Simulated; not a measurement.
**Cs2NdSe: one candidate of a structure search**

Where does this trial cell of Cs2NdSe go when cell and atoms are let free?

Method: DFT PBE, scalar-relativistic, plane waves, PAW; 4f electrons in the core of a trivalent norm-conserving potential.

1 further run of the same task is left out (it didn't finish).

## 1. The structure to begin with

The structure is hexagonal, space group P6/mmm (No. 191). Conventional cell: a = 6.433 Å, b = 6.433 Å, c = 4.294 Å, α = 90.00°, β = 90.00°, γ = 120.00°. Cs (site symmetry -6m2) has 3 Cs at 3.71 Å and 3 Se at 3.71 Å in its first shell of neighbours. Nd (site symmetry 6/mmm) has 2 Se at 2.15 Å in its first shell of neighbours. Se (site symmetry 6/mmm) is surrounded by 2 Nd at 2.15 Å.

Coordinates:

```cif
data_structure
_symmetry_space_group_name_H-M 'P 1'
_symmetry_Int_Tables_number 1
_cell_length_a 6.4327
_cell_length_b 6.4327
_cell_length_c 4.2936
_cell_angle_alpha 90.000
_cell_angle_beta 90.000
_cell_angle_gamma 120.000
_cell_volume 153.87
loop_
_atom_site_label
_atom_site_type_symbol
_atom_site_fract_x
_atom_site_fract_y
_atom_site_fract_z
_atom_site_occupancy
Cs1 Cs 0.33333 0.66667 0.00000 1
Cs2 Cs 0.66667 0.33333 0.00000 1
Nd1 Nd 0.00000 0.00000 0.50000 1
Se1 Se 0.00000 0.00000 0.00000 1
```

The cell is invented: random cell by space group and Wyckoff sites (P6/mmm, No. 191). Its size is a rough estimate.

## 2. The guess as it stands, on a coarse mesh

The input, input.yaml:

```yaml
crystal:
  lattice:
    - [6.43273635, 0.0, 0.0]
    - [-3.21636818, 5.5709131, 0.0]
    - [0.0, 0.0, 4.29360317]
  atoms:
    - { symbol: Cs, position: [0.33333333, 0.66666667, 0.0] }
    - { symbol: Cs, position: [0.66666667, 0.33333333, 0.0] }
    - { symbol: Nd, position: [0.0, 0.0, 0.5] }
    - { symbol: Se, position: [0.0, 0.0, 0.0] }
basis:
  ecutwfc: 660
kpoints:
  mp_grid: { grid: [3, 3, 4] }
hamiltonian:
  xc: pbe
  pseudopotentials:
    kind: paw
    paw: { Nd: "pseudopotentials/pbe/nc/lanthanide_3plus/Nd.nc.paw" }
scf:
  occupations: { method: gaussian, width: 0.1 }
  lower_state_search: "off"
output:
  forces: true
  stress: true
  eigenvalues: true
```

Launch:

```
$ dft run input.yaml --threads 1 --pin off --max-ram 2560MiB --backend cpu --events-out ev --progress --plain --runs-dir out
```

What it wrote, shortened:

```text
[...]
SCF converged after 10 iterations
Free energy (F): -17844.974559 eV
[...]
E sigma→0 (E₀):  -17844.957847 eV
Entropy (-TS):   -0.033424 eV (-8.356 meV/atom)
Fermi energy:    8.833280 eV
[...]
--- Forces (eV/Å), atoms counted from 1 ---
  atom   1  Cs    -0.00000000    -0.00000000     0.00000000
  atom   2  Cs     0.00000000     0.00000000     0.00000000
  atom   3  Nd     0.00000000     0.00000000     0.00000000
  atom   4  Se     0.00000000    -0.00000000     0.00000000
[...]
--- Stress (GPa, compression-positive) ---
        3.440413       0.000000       0.000000
        0.000000       3.440413       0.000000
        0.000000       0.000000      62.852039
  P = ⅓ Tr σ = 23.2443 GPa (232.443 kbar)
--- Band table (eV; the first three rows and the last of 9) ---
  k-point 0: bands = ["-40.5127", "-40.3520", "-40.3520", "-40.1489", "-40.1489", "-29.4114", "-14.6643", "-14.3553", "-12.6724", "-10.5158", "-10.5158", "-6.2497", "-2.0536", "-2.0536", "-1.1876", "-1.0072", "-1.0072", "-0.8528", "5.0178", "5.0178", "6.5924", "8.8201", "8.8201", [...]
[...]
```

Wall time 12 s (1 thread of Intel Xeon at 2.50GHz (Skylake/Cascade Lake), shared host); peak memory 0.48 GiB.

The probe gives pressure 23.2 GPa, largest force 0.00 eV/Å, gap on this mesh none (metal). A guess like this is first relaxed loosely on the coarse mesh.

## 3. A loose first relaxation

Changes to input.yaml since step 2:

```diff
@@ -26 +26,6 @@
   eigenvalues: true
+relax:
+  adjacent_minimum: "off"
+  f_tol: 0.04
+  max_steps: 70
+  cell: { stress_tol: 0.4 }
```

Launch:

```
$ dft run input.yaml --threads 1 --pin off --max-ram 2560MiB --backend cpu --events-out ev --progress --plain --runs-dir out
```

What it wrote:

```text
Warning: RAYON_NUM_THREADS=1 ignored (pool sized by the plan → 1); use --threads N
Nd: read from a norm-conserving record beside PAW files; such a site has no one-centre terms, and under a hybrid no exact exchange with its core (scaled_semilocal), whatever hamiltonian.pseudopotentials.frozen_core_exchange says
Engine: dft, x86_64-unknown-linux-gnu
Pseudopotentials: kind: paw
Pseudopotential: Cs, paw, valence charge 9, recommended cutoff 420 eV (normal), Cs.paw
Pseudopotential: Nd, nc, valence charge 11, recommended cutoff 653.07327 eV (normal), <dir>
Pseudopotential: Se, paw, valence charge 16, recommended cutoff 420 eV (normal), Se.paw
Functional definition: PBE
  parameter kappa = 0.804
  parameter beta = 0.06672455060314922
  exchange = pbe_x(kappa = kappa, mu = beta*pi^2/3)
  correlation = pbe_c(beta = beta)
Crystal: 4 atoms, lattice volume = 153.866 Å³
Basis set: ecut = 660 eV, 5975 PW (Γ), exchange–correlation on 108×108×72 points (8 copies of the dense FFT grid, shifted against one another)
Bands: 27, of which v1, the nominal top of the filled ones, is band 23 counted from 1 (22 counted from 0)
Symmetry: 24 space group operations
Space group: P6/mmm (ITA 191), of the structure as read, at distance tolerance 5.4e-5 Å
k-points: 9 of 36
Non-local potential: Cs, projectors of the file, l = 0: 3, l = 1: 2, l = 2: 2, l = 3: 2
Non-local potential: Nd, projectors of the file, l = 0: 2, l = 1: 2, l = 2: 2, l = 3: 1
Non-local potential: Se, projectors of the file, l = 0: 2, l = 1: 2, l = 2: 3, l = 3: 1
PAW form: soft (Blöchl's): semilocal exchange-correlation on the pseudo side does not see the compensation charge
PAW one-centre angular grid: Cs, 194 points (default); XC on 64 Gauss nodes
PAW one-centre angular grid: Se, 590 points (default); XC on 64 Gauss nodes
Initial density: superposition of atomic densities (chi_scale 0.1, normalization cell, long waves kept (reshape's long-wave potential 0.00 eV rms))
Initial wavefunctions: pseudopotential atomic-orbital guess
Functional: x = pbe(κ = 0.804, μ = 0.2195149727645171), c = pbe(β = 0.06672455060314922)
SCF iter   1: F=—  HF=-17847.319151 eV  |F-HF|=—  |Δ(HF+E_count)|=         —  Δρ=4.47e-2  dr2=6.13e0  ethr=3.10e-3  ⟨swp⟩=8.1  Hψ=1131  notcnv=0
preconditioner: auto → Kerker (q_TF=auto, 2.223 Å⁻¹)  [metal: Δε(μ)=0.095 eV  Ē_g=8.459 eV  σ=0.100 eV  W_gap=0.49  n_scr=26 (ndim 8)  ℏωp=14.4 eV  f_vac=0.000  D(μ)=6.76/eV (n_scr^D=56)]
SCF iter   2: F=—  HF=-17845.698421 eV  |F-HF|=—  |Δ(HF+E_count)|=    1.62e0  Δρ=2.36e-2  dr2=1.69e0  ethr=3.10e-3  ⟨swp⟩=2.9  Hψ=557  notcnv=0  defer=1
SCF iter   3: F=—  HF=-17845.014623 eV  |F-HF|=—  |Δ(HF+E_count)|=   6.84e-1  Δρ=5.73e-3  dr2=8.69e-2  ethr=3.10e-3  ⟨swp⟩=2.8  Hψ=509  notcnv=0  defer=1
SCF iter   4: F=—  HF=-17844.974509 eV  |F-HF|=—  |Δ(HF+E_count)|=   4.01e-2  Δρ=2.75e-3  dr2=1.45e-2  ethr=1.93e-4  ⟨swp⟩=2.3  Hψ=549  notcnv=0  defer=1
SCF iter   5: F=—  HF=-17844.974413 eV  |F-HF|=—  |Δ(HF+E_count)|=   9.52e-5  Δρ=7.17e-4  dr2=1.86e-3  ethr=3.22e-5  ⟨swp⟩=2.0  Hψ=333  notcnv=0  defer=1
SCF iter   6: F=—  HF=-17844.974456 eV  |F-HF|=—  |Δ(HF+E_count)|=   4.25e-5  Δρ=2.70e-4  dr2=2.11e-4  ethr=4.13e-6  ⟨swp⟩=2.4  Hψ=333  notcnv=0  defer=1
SCF iter   7: F=—  HF=-17844.974481 eV  |F-HF|=—  |Δ(HF+E_count)|=   2.50e-5  Δρ=6.61e-5  dr2=1.58e-5  ethr=4.69e-7  ⟨swp⟩=2.7  Hψ=480  notcnv=0  defer=1
SCF iter   8: F=—  HF=-17844.974558 eV  |F-HF|=—  |Δ(HF+E_count)|=   7.73e-5  Δρ=2.36e-5  dr2=2.10e-6  ethr=3.51e-8  ⟨swp⟩=2.1  Hψ=378  notcnv=0  defer=1
SCF iter   9: F=—  HF=-17844.974559 eV  |F-HF|=—  |Δ(HF+E_count)|=   4.04e-7  Δρ=6.24e-6  dr2=1.15e-7  ethr=4.66e-9  ⟨swp⟩=2.3  Hψ=459  notcnv=0  defer=1
SCF iter  10: F=-17844.974559 eV  HF=-17844.974559 eV  |F-HF|=2.50e-9  |Δ(HF+E_count)|=   4.34e-8  Δρ=1.27e-6  dr2=2.93e-9  ethr=2.22e-10  ⟨swp⟩=7.6  Hψ=1088  notcnv=0
SCF 1 converged in 10 iterations: F = -17844.974559 eV  dr2 = 2.93e-9
relax step   1: F+E_penalty+E_count = -17844.97455875 eV  Δ(F+E_penalty+E_count) = +0.000e0 eV  max|allowed force component| = 8.095e-18 eV/Å  Δτ_max = 0.0000 Å  P = +23.244 GPa  Ω = 153.866 Å³  (10 SCF iters, dr2 threshold 1.00e-7 eV, accepted)
Crystal: 4 atoms, lattice volume = 162.232 Å³
Basis set: ecut = 660 eV, 6301 PW (Γ), exchange–correlation on 108×108×72 points (8 copies of the dense FFT grid, shifted against one another)
Initial density: handed on by an earlier stage of this run
Initial wavefunctions: those handed on with the density
iter 1 solved again at ethr=2.74e-4 eV; its pass at ethr=3.10e-3 eV (dr2=1.23e-1 eV) is discarded
SCF iter   1: F=—  HF=-17847.423720 eV  |F-HF|=—  |Δ(HF+E_count)|=         —  Δρ=4.90e-3  dr2=1.24e-1  ethr=2.74e-4  ⟨swp⟩=1.3  Hψ=1484  notcnv=0
preconditioner: auto → Resta (q_TF=auto, 2.203 Å⁻¹)  ε∞=3.6  [insulator: Δε(μ)=0.102 eV  Ē_g=8.522 eV  σ=0.100 eV  W_gap=0.53  n_scr=26 (ndim 8)  ℏωp=13.8 eV  f_vac=0.000  D(μ)=9.45/eV (n_scr^D=82)  ε∞_Penn≈3.6]
SCF iter   2: F=—  HF=-17847.405897 eV  |F-HF|=—  |Δ(HF+E_count)|=   1.78e-2  Δρ=2.45e-3  dr2=1.82e-2  ethr=2.74e-4  ⟨swp⟩=2.2  Hψ=316  notcnv=0
preconditioner: auto → Kerker (q_TF=auto, 2.203 Å⁻¹)  [metal: Δε(μ)=0.035 eV  Ē_g=8.497 eV  σ=0.100 eV  W_gap=0.19  n_scr=26 (ndim 8)  ℏωp=13.8 eV  f_vac=0.000  D(μ)=7.86/eV (n_scr^D=58)]
SCF iter   3: F=—  HF=-17847.404021 eV  |F-HF|=—  |Δ(HF+E_count)|=   1.88e-3  Δρ=1.27e-3  dr2=2.26e-3  ethr=4.03e-5  ⟨swp⟩=1.8  Hψ=302  notcnv=0
SCF iter   4: F=—  HF=-17847.403763 eV  |F-HF|=—  |Δ(HF+E_count)|=   2.57e-4  Δρ=2.10e-4  dr2=1.52e-4  ethr=5.01e-6  ⟨swp⟩=2.0  Hψ=372  notcnv=0
SCF iter   5: F=—  HF=-17847.403801 eV  |F-HF|=—  |Δ(HF+E_count)|=   3.75e-5  Δρ=1.18e-4  dr2=5.49e-5  ethr=3.38e-7  ⟨swp⟩=2.0  Hψ=437  notcnv=0
SCF iter   6: F=—  HF=-17847.403802 eV  |F-HF|=—  |Δ(HF+E_count)|=   1.55e-6  Δρ=7.30e-5  dr2=2.60e-5  ethr=1.22e-7  ⟨swp⟩=2.1  Hψ=373  notcnv=0
SCF iter   7: F=—  HF=-17847.403799 eV  |F-HF|=—  |Δ(HF+E_count)|=   3.55e-6  Δρ=1.53e-5  dr2=6.52e-7  ethr=5.78e-8  ⟨swp⟩=2.2  Hψ=333  notcnv=0
SCF iter   8: F=-17847.403799 eV  HF=-17847.403799 eV  |F-HF|=1.07e-8  |Δ(HF+E_count)|=   1.22e-7  Δρ=4.67e-6  dr2=5.69e-8  ethr=8.89e-10  ⟨swp⟩=6.7  Hψ=1123  notcnv=0
SCF 2 converged in 8 iterations: F = -17847.403799 eV  dr2 = 5.69e-8
relax step   2: F+E_penalty+E_count = -17847.40379885 eV  Δ(F+E_penalty+E_count) = -2.429e0 eV  max|allowed force component| = 2.602e-18 eV/Å  Δτ_max = 0.0000 Å  P = +15.779 GPa  Ω = 162.232 Å³  energy of the carried Pulay correction = -1.280e-4 eV  (8 SCF iters, dr2 threshold 4.00e-7 eV, accepted)
Crystal: 4 atoms, lattice volume = 172.038 Å³
Basis set: ecut = 660 eV, 6625 PW (Γ), exchange–correlation on 108×108×72 points (8 copies of the dense FFT grid, shifted against one another)
iter 1 solved again at ethr=5.96e-4 eV; its pass at ethr=3.10e-3 eV (dr2=2.68e-1 eV) is discarded
SCF iter   1: F=—  HF=-17849.336082 eV  |F-HF|=—  |Δ(HF+E_count)|=         —  Δρ=1.06e-2  dr2=2.68e-1  ethr=5.96e-4  ⟨swp⟩=1.1  Hψ=1429  notcnv=0
preconditioner: auto → Resta (q_TF=auto, 2.182 Å⁻¹)  ε∞=3.5  [insulator: Δε(μ)=0.156 eV  Ē_g=8.261 eV  σ=0.100 eV  W_gap=0.51  n_scr=26 (ndim 8)  ℏωp=13.1 eV  f_vac=0.000  D(μ)=6.41/eV (n_scr^D=44)  ε∞_Penn≈3.5]
SCF iter   2: F=—  HF=-17849.265907 eV  |F-HF|=—  |Δ(HF+E_count)|=   7.02e-2  Δρ=4.72e-3  dr2=3.75e-2  ethr=5.94e-4  ⟨swp⟩=2.2  Hψ=383  notcnv=0
SCF iter   3: F=—  HF=-17849.258128 eV  |F-HF|=—  |Δ(HF+E_count)|=   7.78e-3  Δρ=1.43e-3  dr2=2.52e-3  ethr=8.34e-5  ⟨swp⟩=2.0  Hψ=531  notcnv=0
SCF iter   4: F=—  HF=-17849.258186 eV  |F-HF|=—  |Δ(HF+E_count)|=   5.84e-5  Δρ=4.77e-4  dr2=3.21e-4  ethr=5.59e-6  ⟨swp⟩=2.0  Hψ=443  notcnv=0
SCF iter   5: F=—  HF=-17849.258380 eV  |F-HF|=—  |Δ(HF+E_count)|=   1.94e-4  Δρ=7.98e-5  dr2=1.28e-5  ethr=7.13e-7  ⟨swp⟩=2.1  Hψ=351  notcnv=0
SCF iter   6: F=—  HF=-17849.258390 eV  |F-HF|=—  |Δ(HF+E_count)|=   1.01e-5  Δρ=2.63e-5  dr2=2.31e-6  ethr=2.85e-8  ⟨swp⟩=2.4  Hψ=413  notcnv=0
SCF iter   7: F=-17849.258390 eV  HF=-17849.258390 eV  |F-HF|=7.27e-9  |Δ(HF+E_count)|=   5.81e-7  Δρ=9.98e-6  dr2=1.75e-7  ethr=8.89e-10  ⟨swp⟩=5.9  Hψ=1252  notcnv=0
SCF 3 converged in 7 iterations: F = -17849.258390 eV  dr2 = 1.75e-7
relax step   3: F+E_penalty+E_count = -17849.25838954 eV  Δ(F+E_penalty+E_count) = -1.855e0 eV  max|allowed force component| = 1.604e-18 eV/Å  Δτ_max = 0.0000 Å  P = +14.157 GPa  Ω = 172.038 Å³  energy of the carried Pulay correction = -2.663e-4 eV  (7 SCF iters, dr2 threshold 4.00e-7 eV, accepted)
[... from here on, the SCF cycles and remarks between the steps are left out ...]
relax step   4: F+E_penalty+E_count = -17850.71276844 eV  Δ(F+E_penalty+E_count) = -1.454e0 eV  max|allowed force component| = 2.313e-18 eV/Å  Δτ_max = 0.0000 Å  P = +9.303 GPa  Ω = 181.103 Å³  energy of the carried Pulay correction = -3.925e-4 eV  (7 SCF iters, dr2 threshold 4.00e-7 eV, accepted)
relax step   5: F+E_penalty+E_count = -17851.62408440 eV  Δ(F+E_penalty+E_count) = -9.113e-1 eV  max|allowed force component| = 5.060e-18 eV/Å  Δτ_max = 0.0000 Å  P = +5.500 GPa  Ω = 192.351 Å³  energy of the carried Pulay correction = -5.340e-4 eV  (7 SCF iters, dr2 threshold 4.00e-7 eV, accepted)
relax step   6: F+E_penalty+E_count = -17852.13224251 eV  Δ(F+E_penalty+E_count) = -5.082e-1 eV  max|allowed force component| = 3.036e-18 eV/Å  Δτ_max = 0.0000 Å  P = +2.627 GPa  Ω = 206.191 Å³  energy of the carried Pulay correction = -6.910e-4 eV  (8 SCF iters, dr2 threshold 4.00e-7 eV, accepted)
relax step   7: F+E_penalty+E_count = -17852.32373846 eV  Δ(F+E_penalty+E_count) = -1.915e-1 eV  max|allowed force component| = 2.168e-18 eV/Å  Δτ_max = 0.0000 Å  P = +0.665 GPa  Ω = 222.569 Å³  energy of the carried Pulay correction = -8.531e-4 eV  (8 SCF iters, dr2 threshold 4.00e-7 eV, accepted)
relax step   8: F+E_penalty+E_count = -17852.34069276 eV  Δ(F+E_penalty+E_count) = -1.695e-2 eV  max|allowed force component| = 4.626e-18 eV/Å  Δτ_max = 0.0000 Å  P = -0.050 GPa  Ω = 231.623 Å³  energy of the carried Pulay correction = -9.334e-4 eV  (7 SCF iters, dr2 threshold 4.00e-7 eV, accepted)
relax step   9: F+E_penalty+E_count = -17852.40334642 eV  Δ(F+E_penalty+E_count) = -6.265e-2 eV  max|allowed force component| = 2.458e-18 eV/Å  Δτ_max = 0.0000 Å  P = +0.240 GPa  Ω = 231.623 Å³  stress off target by 5.11e-1 GPa  SCF on the basis re-selected at this cell (its energy is not comparable with the rows above)  (7 SCF iters)
relax step  10: F+E_penalty+E_count = -17852.40615650 eV  Δ(F+E_penalty+E_count) = -2.810e-3 eV  max|allowed force component| = 4.481e-18 eV/Å  Δτ_max = 0.0000 Å  P = +0.029 GPa  Ω = 234.843 Å³  energy of the carried Pulay correction = -1.600e-5 eV  (6 SCF iters, dr2 threshold 4.00e-7 eV, accepted)
iter 1 solved again at ethr=7.20e-8 eV; its pass at ethr=3.10e-3 eV (dr2=3.24e-5 eV) is discarded
SCF iter   1: F=—  HF=-17852.406048 eV  |F-HF|=—  |Δ(HF+E_count)|=         —  Δρ=1.78e-5  dr2=9.11e-8  ethr=7.20e-8  ⟨swp⟩=5.1  Hψ=2016  notcnv=0
preconditioner: auto → Kerker (q_TF=auto, 2.072 Å⁻¹)  [metal: Δε(μ)=0.029 eV  Ē_g=7.738 eV  σ=0.100 eV  W_gap=0.16  n_scr=26 (ndim 8)  ℏωp=11.1 eV  f_vac=0.000  D(μ)=7.46/eV (n_scr^D=58)]
SCF iter   2: F=—  HF=-17852.406161 eV  |F-HF|=—  |Δ(HF+E_count)|=   1.13e-4  Δρ=9.11e-6  dr2=5.43e-8  ethr=2.02e-10  ⟨swp⟩=2.7  Hψ=481  notcnv=0
SCF iter   3: F=—  HF=-17852.406170 eV  |F-HF|=—  |Δ(HF+E_count)|=   8.74e-6  Δρ=1.55e-6  dr2=1.48e-8  ethr=1.21e-10  ⟨swp⟩=2.8  Hψ=350  notcnv=0
SCF iter   4: F=—  HF=-17852.406169 eV  |F-HF|=—  |Δ(HF+E_count)|=   3.06e-7  Δρ=2.02e-6  dr2=3.27e-9  ethr=3.28e-11  ⟨swp⟩=2.0  Hψ=449  notcnv=0
SCF iter   5: F=-17852.406170 eV  HF=-17852.406170 eV  |F-HF|=1.09e-10  |Δ(HF+E_count)|=   4.26e-7  Δρ=2.35e-7  dr2=3.62e-10  ethr=5.69e-12  ⟨swp⟩=5.7  Hψ=933  notcnv=0
SCF 11 converged in 5 iterations: F = -17852.406170 eV  dr2 = 3.62e-10
relax step  11: F+E_penalty+E_count = -17852.40616967 eV  Δ(F+E_penalty+E_count) = -1.317e-5 eV  max|allowed force component| = 3.036e-18 eV/Å  Δτ_max = 0.0000 Å  P = +0.029 GPa  Ω = 234.843 Å³  stress off target by 6.22e-2 GPa  SCF on the basis re-selected at this cell (its energy is not comparable with the rows above)  (5 SCF iters)
basis re-selected at this cell: Δ(F+E_penalty+E_count) = -1.317e-5 eV, ΔP = -0.000 GPa vs the last step (what re-selecting the basis moved, of the pressure what is left beyond the Pulay correction that the steps carried, after the strain that the cell walked since its last selection, with what the two solves' SCF thresholds leave and, on support functions, any second-order correction that the steps lacked; it is no measure of the basis error at this ecutwfc). This SCF's stress stands 6.22e-2 GPa from its target on what of the cell is left free (relax.cell.stress_tol is 4.00e-1 GPa) and its largest allowed force component is 3.04e-18 eV/Å (relax.f_tol is 4.00e-2 eV/Å): within both
SCF converged after 5 iterations
Free energy (F): -17852.406170 eV
Harris-Foulkes:  -17852.406170 eV  (|F-HF|=1.09e-10)
Internal energy: -17852.368856 eV  (E = F + TS)
E sigma→0 (E₀):  -17852.387513 eV
Entropy (-TS):   -0.037314 eV (-9.328 meV/atom)
Fermi energy:    5.127759 eV
--- Per-component energies (eV) ---
  E_band       = -721.053324
  E_kinetic    = 640.122909
  E_local      = -5044.925345  (includes V_loc(G=0)·N_el)
  E_nonlocal   = -483.668361
  E_hartree    = 2258.288422
  E_xc         = -704.677768
  E_vxc        = -527.307797  (∫ρ·V_xc dr)
  E_paw        = -12044.373891  (= ΣΔE_a)
  E_vpaw       = 178.148891  (= ΣTr[D̂ρ^β])
  E_aug_tail   = -0.000062  (compensation charges beyond the density's cutoff)
  E_ewald      = -2473.134760
  E_smearing   = -0.037314  (= −TS)
  E_closure    = 0.000000  (closes the sum)
  Σ components = -17852.406170   (vs F -17852.406170, Δ=0.00e0)
--- Forces (eV/Å), atoms counted from 1 ---
  atom   1  Cs    -0.00000000     0.00000000     0.00000000
  atom   2  Cs     0.00000000    -0.00000000     0.00000000
  atom   3  Nd     0.00000000    -0.00000000     0.00000000
  atom   4  Se     0.00000000     0.00000000     0.00000000
  max |Σ_I F_I| component: 5.78e-19 eV/Å
--- Stress (GPa, compression-positive) ---
        0.012266      -0.000000       0.000000
       -0.000000       0.012266       0.000000
        0.000000       0.000000       0.062160
  P = ⅓ Tr σ = 0.0289 GPa (0.289 kbar)
--- Band table (eV; the first three rows and the last of 9) ---
  k-point 0: bands = ["-42.9299", "-42.9299", "-42.8972", "-42.8972", "-42.8952", "-34.3923", "-18.5341", "-18.3958", "-15.4783", "-15.4783", "-15.4625", "-8.2673", "-5.6684", "-5.6684", "-5.2920", "-5.0945", "-5.0471", "-5.0471", "1.9824", "1.9824", "2.4835", "3.3334", "5.4160", "5.4160", "5.4976", "5.4976", "6.9095"]
  k-point 1: bands = ["-42.9299", "-42.9299", "-42.8972", "-42.8972", "-42.8951", "-34.3925", "-18.5334", "-18.3952", "-15.5001", "-15.4775", "-15.4775", "-8.0205", "-5.6647", "-5.6647", "-5.3259", "-5.1164", "-5.0462", "-5.0462", "1.2701", "1.7683", "1.7683", "3.7129", "5.3028", "5.3028", "6.0479", "6.0479", "6.4901"]
  k-point 2: bands = ["-42.9299", "-42.9299", "-42.8972", "-42.8972", "-42.8950", "-34.3927", "-18.5328", "-18.3946", "-15.5366", "-15.4767", "-15.4767", "-7.7508", "-5.6611", "-5.6611", "-5.3596", "-5.1381", "-5.0453", "-5.0453", "0.3513", "1.5906", "1.5906", "4.2675", "5.1361", "5.1361", "5.7450", "6.9661", "6.9661"]
  k-point 8: bands = ["-42.9299", "-42.9299", "-42.8972", "-42.8972", "-42.8950", "-34.3926", "-18.4643", "-18.4643", "-15.5371", "-15.4770", "-15.4770", "-7.7937", "-5.6815", "-5.3648", "-5.3648", "-5.2481", "-5.2481", "-4.9150", "0.3271", "1.6012", "1.6012", "4.5464", "5.4517", "5.4517", "5.9682", "5.9682", "6.8884"]
--- Relaxed structure (9 steps of the walk, 9 accepted, 2 SCFs on fresh bases) ---
  F+E_penalty+E_count = -17852.40616967 eV   max|allowed force component| = 3.036e-18 eV/Å   (the final SCF, on the basis selected at the relaxed cell)
  cell:  # Å, volume = 234.8431 Å³
    - [6.942040146243703, 3.1153064141027497e-9, 0.0]
    - [-3.4710200758197858, 6.011983119180833, 0.0]
    - [0.0, 0.0, 5.6269478576646]
  atoms:
    - { symbol: Cs, position: [0.3333333333333333, 0.6666666666666665, 0.0] }
    - { symbol: Cs, position: [0.6666666666666665, 0.33333333333333326, 0.0] }
    - { symbol: Nd, position: [-2.9667306336062292e-36, 9.543083919157809e-36, 0.4999999999999999] }
    - { symbol: Se, position: [1.4399009346021776e-36, -1.0803491228241039e-35, 0.0] }
```

It took 2.6 min on 1 thread of Intel Xeon at 2.50GHz (Skylake/Cascade Lake), shared host; peak memory 0.6 GiB.

Relaxation path:

| step | E - E(step 1) (eV/cell) | largest force component (eV/Å) | pressure (GPa) | volume (Å³) |
| --- | --- | --- | --- | --- |
| 1 | 0.0000 | 0.0000 | 23.24 | 153.87 |
| 2 | -2.4292 | 0.0000 | 15.78 | 162.23 |
| 3 | -4.2838 | 0.0000 | 14.16 | 172.04 |
| 4 | -5.7382 | 0.0000 | 9.30 | 181.10 |
| 5 | -6.6495 | 0.0000 | 5.50 | 192.35 |
| 6 | -7.1577 | 0.0000 | 2.63 | 206.19 |
| 7 | -7.3492 | 0.0000 | 0.67 | 222.57 |
| 8 | -7.3661 | 0.0000 | -0.05 | 231.62 |
| 9 | -7.4288 | 0.0000 | 0.24 | 231.62 |
| 10 | -7.4316 | 0.0000 | 0.03 | 234.84 |
| 11 | -7.4316 | 0.0000 | 0.03 | 234.84 |

Step 1 is the start. Steps 9, 11 each repeat the geometry before them on a plane-wave basis chosen anew, so the energy can jump there without any move.

|  | before | after | change |
| --- | --- | --- | --- |
| a (Å) | 6.433 | 6.942 | +7.9 % |
| b (Å) | 6.433 | 6.942 | +7.9 % |
| c (Å) | 4.294 | 5.627 | +31.1 % |
| volume (Å³/atom) | 38.47 | 58.71 | +52.6 % |
| shortest distance (Å) | 2.147 | 2.813 | +31.1 % |
| space group (0.01 Å) | P6/mmm | P6/mmm | same |

Forces and stress were held to the start's 24 operations: a distortion of lower symmetry was not tested.

(Continued in part 2 of 2.)
